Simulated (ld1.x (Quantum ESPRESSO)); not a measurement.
**Pseudopotential generation for caesium: PAW, PBEsol**

Do these settings give a usable potential? It is generated, then checked for transferability, scattering, ghosts and hardness.

Program: ld1.x (Quantum ESPRESSO) 7.5. Reference atom: PBEsol, scalar-relativistic, spherical and spin-unpolarised. All values are calculated.

## 1. Starting point

The settings as typed:

* element: caesium (Cs, Z = 55)
* type: PAW
* frozen core: [Kr] 4d10
* valence charge: 9
* reference configuration: 5s2 5p6 5d0.5 6s0.5 6p0
* partial waves: 5s (bound): rcut 2.40, rcutus 3.00 bohr; 6s (bound): rcut 2.40, rcutus 3.00 bohr; 5p (bound): rcut 2.75, rcutus 3.40 bohr; 6p (bound, empty): rcut 2.75, rcutus 3.40 bohr; 5d (bound): rcut 2.95, rcutus 3.95 bohr; 5d channel at 0.35 Ry: rcut 2.95, rcutus 3.95 bohr
* local potential: all-electron potential smoothed inside 2.30 bohr (lloc = -1)
* core correction: Bessel-smoothed model core inside 1.75 bohr
* augmentation charge: BESSEL, radius 1.75 bohr

## 2. Generation

File Cs.in:

```
 &input
   title='Cs', zed=55., rel=1, dft='PBESOL', iswitch=3,
   config='[Xe] 5d0.5 6s0.5 6p0',
   nld=3, rlderiv=4.30, eminld=-4.0, emaxld=5.0, deld=0.02
 /
 &inputp
   pseudotype=3, lpaw=.true., tm=.true., lloc=-1, rcloc=2.30,
   nlcc=.true., new_core_ps=.true., rcore=1.75,
   which_augfun='BESSEL', rmatch_augfun=1.75,
   file_pseudopw='Cs.UPF', file_wfcaegen='ae.wfc', file_wfcncgen='nc.wfc', file_beta='beta', file_chi='chi', file_wfcusgen='us.wfc'
 /
6
5S  1  0   2.00   0.00  2.40  3.00  0.0
6S  2  0   0.50   0.00  2.40  3.00  0.0
5P  2  1   6.00   0.00  2.75  3.40  0.0
6P  3  1   0.00   0.00  2.75  3.40  0.0
5D  3  2   0.50   0.00  2.95  3.95  0.0
5D  3  2   0.00   0.35  2.95  3.95  0.0
 &test
   configts(1)='5s2 5p6 5d0.5 6s0.5 6p0'
 /
```

Started as:

```
ld1.x < Cs.in > Cs.out
```

The output, Cs.out (without the banner and most projector matrices):

```text
     Program LD1 v.7.5
     --------------------------- All-electron run ----------------------------

     Cs
     scalar relativistic calculation

     atomic number is 55.00
     dft =PBESOL   lsd =0 sic =0 latt =0  beta=0.20 tr2=1.0E-14
     Exchange-correlation= PBESOL
                           (   1   4  10   8   0   0   0)
     mesh =1251 r(mesh) = 101.25750 a.u. xmin = -7.00 dx = 0.01250
     1 Ry =  13.60569312 eV, c = 137.03599908

     n l     nl                  e(Ry)          e(Ha)          e(eV)
     1 0     1S 1( 2.00)     -2630.0083     -1315.0042    -35783.0865
     2 0     2S 1( 2.00)      -412.5701      -206.2850     -5613.3015
     2 1     2P 1( 6.00)      -370.1470      -185.0735     -5036.1067
     3 0     3S 1( 2.00)       -85.7592       -42.8796     -1166.8140
     3 1     3P 1( 6.00)       -72.1094       -36.0547      -981.0987
     4 0     4S 1( 2.00)       -16.1754        -8.0877      -220.0775
     4 1     4P 1( 6.00)       -11.8101        -5.9051      -160.6849
     3 2     3D 1(10.00)       -52.0628       -26.0314      -708.3505
     5 0     5S 1( 2.00)        -1.9723        -0.9861       -26.8339
     5 1     5P 1( 6.00)        -0.9999        -0.5000       -13.6050
     4 2     4D 1(10.00)        -5.4580        -2.7290       -74.2595
     5 2     5D 1( 0.50)        -0.0333        -0.0167        -0.4533
     6 0     6S 1( 0.50)        -0.1558        -0.0779        -2.1202
     6 1     6P 1( 0.00)        -0.0604        -0.0302        -0.8215

     final scf error:  7.0E-15 reached in  31 iterations

     Etot =  -15567.551536 Ry,   -7783.775768 Ha, -211807.328876 eV

     Ekin =   16401.452754 Ry,    8200.726377 Ha,  223153.132940 eV
     Encl =  -37679.256410 Ry,  -18839.628205 Ha, -512652.399821 eV
     Eh   =    6087.943691 Ry,    3043.971846 Ha,   82830.693613 eV
     Exc  =    -377.691571 Ry,    -188.845785 Ha,   -5138.755607 eV

     normalization and overlap integrals

     s(1S/1S) =  1.000000  <r> =   0.0261  <r2> =    0.0009  r(max) =   0.0169
     s(2S/2S) =  1.000000  <r> =   0.1122  <r2> =    0.0148  r(max) =   0.0947
     s(2P/2P) =  1.000000  <r> =   0.0982  <r2> =    0.0118  r(max) =   0.0765
     s(3S/3S) =  1.000000  <r> =   0.2992  <r2> =    0.1023  r(max) =   0.2739
     s(3P/3P) =  1.000000  <r> =   0.2971  <r2> =    0.1024  r(max) =   0.2672
     s(4S/4S) =  1.000000  <r> =   0.6949  <r2> =    0.5451  r(max) =   0.6409
     s(4P/4P) =  1.000000  <r> =   0.7397  <r2> =    0.6226  r(max) =   0.6738
     s(3D/3D) =  1.000000  <r> =   0.2736  <r2> =    0.0885  r(max) =   0.2215
     s(5S/5S) =  1.000000  <r> =   1.7404  <r2> =    3.4169  r(max) =   1.5375
     s(5P/5P) =  1.000000  <r> =   2.0871  <r2> =    4.9766  r(max) =   1.7863
     s(4D/4D) =  1.000000  <r> =   0.8370  <r2> =    0.8160  r(max) =   0.7172
     s(5D/5D) =  1.000000  <r> =   6.5570  <r2> =   56.8129  r(max) =   3.3793
     s(6S/6S) =  1.000000  <r> =   5.7648  <r2> =   38.0616  r(max) =   4.7954
     s(6P/6P) =  1.000000  <r> =   8.3517  <r2> =   80.1556  r(max) =   6.9773

     ------------------------ End of All-electron run ------------------------

     --------------------- Generating PAW atomic setup --------------------

      Generating local potential from pseudized AE potential:
      Matching radius rcloc =   2.3000

      Local pseudo, rcloc= 2.323 Estimated cut-off energy=     4.62 Ry

      Computing core charge for nlcc:

       r > 1.76 : true rho core
      Core charge pseudized with two Bessel functions
      Integrated core pseudo-charge :   5.62
      Wfc-us  5S rcutus= 2.982  Estimated cut-off energy=     6.28 Ry
      Wfc-us  6S rcutus= 2.982  Estimated cut-off energy=    12.75 Ry
      Wfc-us  5P rcutus= 3.379  Estimated cut-off energy=     7.48 Ry
      Wfc-us  6P rcutus= 3.379  Estimated cut-off energy=    13.84 Ry
      Wfc-us  5D rcutus= 3.926  Estimated cut-off energy=     7.22 Ry
      Wfc-us  5D rcutus= 3.926  Estimated cut-off energy=     9.10 Ry

     Required augmentation: BESSEL   radius:    1.750000
     Suggested rho cutoff for augmentation:  31.90 Ry

     Estimated PAW energy = -409.325771 Ryd

     The PAW screened D coefficients
     3.16710     1.90985     0.00000     0.00000     0.00000     0.00000
     1.90985     0.93072     0.00000     0.00000     0.00000     0.00000
     0.00000     0.00000     0.17317     0.34066     0.00000     0.00000
     0.00000     0.00000     0.34066     0.13800     0.00000     0.00000
     0.00000     0.00000     0.00000     0.00000     0.01503     0.02669
     0.00000     0.00000     0.00000     0.00000     0.02669     0.04656

     The PAW descreened D coefficients (US)
     1.00367    -0.20763     0.00000     0.00000     0.00000     0.00000
    -0.20763    -0.34568     0.00000     0.00000     0.00000     0.00000
     0.00000     0.00000     1.78547    -0.32318     0.00000     0.00000
     0.00000     0.00000    -0.32318    -0.36028     0.00000     0.00000
     0.00000     0.00000     0.00000     0.00000     0.26811     0.37136
     0.00000     0.00000     0.00000     0.00000     0.37136     0.50606

     ------------------- End of pseudopotential generation -------------------

     [... the all-electron block is printed once more ...]


     Computing logarithmic derivative in   4.31215
     Computing logarithmic derivative in   4.31215
     Computing the partial wave expansion
     R is outside the sphere for l=    0 j= 0.00
     R is outside the sphere for l=    0 j= 0.00
     R is outside the sphere for l=    1 j= 0.00
     R is outside the sphere for l=    1 j= 0.00
     R is outside the sphere for l=    2 j= 0.00
     R is outside the sphere for l=    2 j= 0.00

     ---------------------- Testing the pseudopotential ----------------------

     Cs
     scalar relativistic calculation

     atomic number is 55.00   valence charge is  9.00
     dft = SLA  PW   PSX  PSC   lsd =0 sic =0 latt =0  beta=0.20 tr2=1.0E-14
     mesh =1251 r(mesh) = 101.25750 xmin = -7.00 dx = 0.01250

     n l     nl             e AE (Ry)        e PS (Ry)    De AE-PS (Ry)
     1 0     5S   1( 2.00)       -1.97226       -1.97225       -0.00001
     2 1     5P   1( 6.00)       -0.99995       -0.99994       -0.00001
     3 2     5D   1( 0.50)       -0.03331       -0.03331       -0.00000
     2 0     6S   1( 0.50)       -0.15583       -0.15583        0.00000
     3 1     6P   1( 0.00)       -0.06038       -0.06038        0.00000

     eps = 4.6E-15  iter =  6

     Etot =  -15567.551536 Ry,   -7783.775768 Ha, -211807.328876 eV
     Etotps =  -409.325770 Ry,    -204.662885 Ha,   -5569.160810 eV

     Ekin =      73.606804 Ry,      36.803402 Ha,    1001.471585 eV
     Encl =    -137.487890 Ry,     -68.743945 Ha,   -1870.618036 eV
     Ehrt =      32.246913 Ry,      16.123456 Ha,     438.741597 eV
     Ecxc =    -377.691596 Ry,    -188.845798 Ha,   -5138.755956 eV
     (Ecc =      -7.300203 Ry,      -3.650102 Ha,     -99.324323 eV)

     ---------------------- End of pseudopotential test ----------------------
```

Wall time 1.8 s (1 thread of Neoverse-V1, shared host). (Generation and the later configuration tests together.)

All-electron and pseudo partial waves u(r) = r·R(r), from the program's wave files:

| r (bohr) | 5d AE | 5d PS |
| --- | --- | --- |
| 0.198 | 0.0778 | 0.0005 |
| 0.395 | -0.0525 | 0.0037 |
| 0.593 | -0.1292 | 0.0121 |
| 0.790 | -0.1030 | 0.0272 |
| 0.988 | -0.0289 | 0.0499 |
| 1.185 | 0.0539 | 0.0798 |
| 1.383 | 0.1298 | 0.1158 |
| 1.580 | 0.1927 | 0.1557 |
| 1.778 | 0.2428 | 0.1972 |
| 1.975 | 0.2809 | 0.2372 |
| 2.173 | 0.3094 | 0.2738 |
| 2.370 | 0.3297 | 0.3046 |
| 2.568 | 0.3439 | 0.3289 |
| 2.765 | 0.3532 | 0.3459 |
| 2.963 | 0.3588 | 0.3566 |
| 3.160 | 0.3617 | 0.3619 |
| 3.358 | 0.3627 | 0.3634 |
| 3.555 | 0.3623 | 0.3627 |
| 3.753 | 0.3610 | 0.3611 |
| 3.950 | 0.3591 | 0.3591 |
| 4.148 | 0.3568 | 0.3568 |
| 4.345 | 0.3542 | 0.3542 |
| 4.542 | 0.3516 | 0.3516 |
| 4.740 | 0.3490 | 0.3490 |
| 4.938 | 0.3464 | 0.3464 |
| 5.135 | 0.3438 | 0.3438 |

## 3. Testing the new file in other configurations

File Cs.test.in:

```
 &input
   title='Cs', zed=55., rel=1, dft='PBESOL', iswitch=2,
   config='[Xe] 5d0.5 6s0.5 6p0'
 /
 &test
   file_pseudo='Cs.UPF', nconf=8,
   configts(1)='5s2 5p6 5d0.5 6s0.5 6p0',
   configts(2)='5s2 5p6 5d0 6s1 6p0',
   configts(3)='5s2 5p6 5d0 6s0 6p0',
   configts(4)='5s2 5p6 5d0 6s0.5 6p0',
   configts(5)='5s2 5p5 5d0 6s1 6p0',
   configts(6)='5s1 5p6 5d0 6s1 6p0',
   configts(7)='5s2 5p6 5d0 6s0 6p1',
   configts(8)='5s2 5p6 5d1 6s0 6p0'
 /
```

Started as:

```
ld1.x < Cs.test.in > Cs.test.out
```

Cs.test.out, the pseudopotential blocks:

```text
     ---------------------- Testing the pseudopotential ----------------------

     Cs
     scalar relativistic calculation

     atomic number is 55.00   valence charge is  9.00
     dft =SLA  PW   PSX  PSC   lsd =0 sic =0 latt =0  beta=0.20 tr2=1.0E-14
     mesh =1251 r(mesh) = 101.25750 xmin = -7.00 dx = 0.01250

     n l     nl             e AE (Ry)        e PS (Ry)    De AE-PS (Ry)
     1 0     5S   1( 2.00)       -1.97226       -1.97225       -0.00001
     2 1     5P   1( 6.00)       -0.99995       -0.99994       -0.00001
     3 2     5D   1( 0.50)       -0.03331       -0.03331       -0.00000
     2 0     6S   1( 0.50)       -0.15583       -0.15583        0.00000
     3 1     6P   1( 0.00)       -0.06038       -0.06038        0.00000

     eps = 4.0E-15  iter =  5

     Etot =  -15567.551536 Ry,   -7783.775768 Ha, -211807.328876 eV
     Etotps =  -409.325770 Ry,    -204.662885 Ha,   -5569.160809 eV

     Ekin =      73.606802 Ry,      36.803401 Ha,    1001.471562 eV
     Encl =    -137.487888 Ry,     -68.743944 Ha,   -1870.618011 eV
     Ehrt =      32.246912 Ry,      16.123456 Ha,     438.741595 eV
     Ecxc =    -377.691596 Ry,    -188.845798 Ha,   -5138.755955 eV
     (Ecc =      -7.300203 Ry,      -3.650102 Ha,     -99.324323 eV)

     ---------------------- End of pseudopotential test ----------------------

     ---------------------- Testing the pseudopotential ----------------------

     Cs
     [...]
     n l     nl             e AE (Ry)        e PS (Ry)    De AE-PS (Ry)
     1 0     5S   1( 2.00)       -1.96889       -1.96894        0.00004
     2 1     5P   1( 6.00)       -0.99555       -0.99557        0.00001
     3 2     5D   1( 0.00)       -0.02761       -0.02760       -0.00000
     2 0     6S   1( 1.00)       -0.15313       -0.15313       -0.00000
     3 1     6P   1( 0.00)       -0.05341       -0.05342        0.00001

     eps = 6.5E-15  iter = 11

     Etot =  -15567.613527 Ry,   -7783.806764 Ha, -211808.172310 eV
     Etotps =  -409.387800 Ry,    -204.693900 Ha,   -5570.004778 eV
     dEtot_ae =      -0.061991 Ry
     dEtot_ps =      -0.062031 Ry,   Delta E=       0.000039 Ry

     [...]
     ---------------------- End of pseudopotential test ----------------------

     ---------------------- Testing the pseudopotential ----------------------

     Cs
     [...]
     n l     nl             e AE (Ry)        e PS (Ry)    De AE-PS (Ry)
     1 0     5S   1( 2.00)       -2.35063       -2.35039       -0.00024
     2 1     5P   1( 6.00)       -1.37329       -1.37313       -0.00016
     3 2     5D   1( 0.00)       -0.31799       -0.31797       -0.00002
     2 0     6S   1( 0.00)       -0.40595       -0.40594       -0.00001
     3 1     6P   1( 0.00)       -0.24541       -0.24556        0.00015

     eps = 7.6E-15  iter = 12

     Etot =  -15567.334831 Ry,   -7783.667416 Ha, -211804.380460 eV
     Etotps =  -409.109098 Ry,    -204.554549 Ha,   -5566.212840 eV
     dEtot_ae =       0.216705 Ry
     dEtot_ps =       0.216672 Ry,   Delta E=       0.000033 Ry

     [...]
     ---------------------- End of pseudopotential test ----------------------

     ---------------------- Testing the pseudopotential ----------------------

     Cs
     [...]
     n l     nl             e AE (Ry)        e PS (Ry)    De AE-PS (Ry)
     1 0     5S   1( 2.00)       -2.14712       -2.14707       -0.00005
     2 1     5P   1( 6.00)       -1.17247       -1.17242       -0.00005
     3 2     5D   1( 0.00)       -0.16106       -0.16105       -0.00001
     2 0     6S   1( 0.50)       -0.27669       -0.27668       -0.00000
     3 1     6P   1( 0.00)       -0.15218       -0.15221        0.00003

     eps = 8.6E-15  iter = 10

     Etot =  -15567.506433 Ry,   -7783.753216 Ha, -211806.715214 eV
     Etotps =  -409.280701 Ry,    -204.640350 Ha,   -5568.547615 eV
     dEtot_ae =       0.045103 Ry
     dEtot_ps =       0.045069 Ry,   Delta E=       0.000034 Ry

     [...]
     ---------------------- End of pseudopotential test ----------------------
```

4 tests gave no usable energy difference (5s2 5p5 5d0 6s1 6p0; 5s1 5p6 5d0 6s1 6p0; 5s2 5p6 5d0 6s0 6p1; 5s2 5p6 5d1 6s0 6p0); the test run stopped with "negative rho".

Energies count from the reference configuration 5s2 5p6 5d0.5 6s0.5 6p0; the error is all-electron less pseudo.

| valence configuration | charge | ΔE all-electron (eV) | error AE − PS (meV) |
| --- | --- | --- | --- |
| 5s2 5p6 5d0 6s1 6p0 | 0 | -0.843 | +0.5 |
| 5s2 5p6 5d0 6s0 6p0 | +1 | 2.948 | +0.4 |
| 5s2 5p6 5d0 6s0.5 6p0 | +0.5 | 0.614 | +0.5 |

## 4. Does it scatter like the atom?

Taken from the files of the generation run. The phase is arctan(r·u′/u) with u = r·R, unwrapped, with energies in Ry. A pole is an energy at which the radial function vanishes at the test radius. The pseudo phase is shifted by a multiple of π to meet the all-electron one at the reference energy. Levels narrower than the energy grid can be missing from the poles. Left out: p, where the overlap operator is not positive , so their phases aren't trusted. The last column is the largest difference on the grid between −1 and +1 Ry.

| channel | radius (bohr) | reference (Ry) | poles AE | poles PS | window around the reference with phases within 0.05 rad (Ry) | largest difference near zero (rad) |
| --- | --- | --- | --- | --- | --- | --- |
| s | 4.31 | -0.16 | -1.96, 0.88, 4.44 | -1.96, 0.89, 4.58 | below 2.2 | 0.000 |
| d | 4.31 | -0.03 | 0.36, 2.79 | 0.36, 2.63 | below 1.3 | 0.001 |

Phases (rad) along the scan:

| E (Ry) | d AE | d PS | s AE | s PS |
| --- | --- | --- | --- | --- |
| -4.00 | 1.454 | 1.454 | 1.448 | 1.448 |
| -3.52 | 1.447 | 1.447 | 1.439 | 1.439 |
| -3.04 | 1.437 | 1.437 | 1.427 | 1.427 |
| -2.56 | 1.425 | 1.425 | 1.410 | 1.410 |
| -2.08 | 1.409 | 1.409 | 1.365 | 1.365 |
| -1.60 | 1.385 | 1.385 | -1.769 | -1.769 |
| -1.12 | 1.346 | 1.346 | -1.828 | -1.828 |
| -0.64 | 1.261 | 1.261 | -1.963 | -1.963 |
| -0.16 | 0.759 | 0.759 | -2.762 | -2.762 |
| 0.32 | -1.538 | -1.538 | -4.456 | -4.456 |
| 0.80 | -1.807 | -1.808 | -4.691 | -4.691 |
| 1.28 | -2.567 | -2.608 | -4.796 | -4.795 |
| 1.76 | -4.381 | -4.410 | -4.917 | -4.912 |
| 2.24 | -4.615 | -4.634 | -5.314 | -5.266 |
| 2.72 | -4.702 | -4.727 | -7.314 | -7.233 |
| 3.20 | -4.765 | -4.810 | -7.683 | -7.664 |
| 3.68 | -4.840 | -4.984 | -7.780 | -7.769 |
| 4.16 | -5.019 | -6.772 | -7.831 | -7.822 |
| 4.64 | -6.705 | -7.652 | -7.869 | -7.859 |

## 5. Plane-wave convergence, by spherical Bessel functions

This step uses the generator's waves and projectors in a separate script. Basis: spherical Bessel functions vanishing at 20 bohr, q² up to the cutoff; potential fixed at the reference.

No cutoffs are read. The overlap operator is not positive in p (lowest eigenvalue -0.227), so the test is not defined there. The ghost test is not conclusive.

## 6. Outcome

| quantity | value |
| --- | --- |
| cutoffs | not determined |
| bound ghosts | not determined |
| largest test error (AE − PS) | +0.5 meV, for 5s2 5p6 5d0 6s1 6p0 (4 tests unsolved) |
| largest phase difference near zero energy, channels read | 0.001 rad |
| lowest eigenvalue of the overlap (Bessel basis) | -0.227 (p) |

In words: The overlap operator is not positive definite in p, so a plane-wave run would break down once the basis is large enough. By total energies transferability is very good where solved: the largest error is 0.5 meV on 0.8 eV, for 5s2 5p6 5d0 6s1 6p0. The test run broke off, so later configurations gave nothing; the verdict rests on few tests. No cutoffs are read. Ghosts could not be judged. Near zero energy the phases of the channels with partial waves that could be evaluated agree within 0.001 rad.
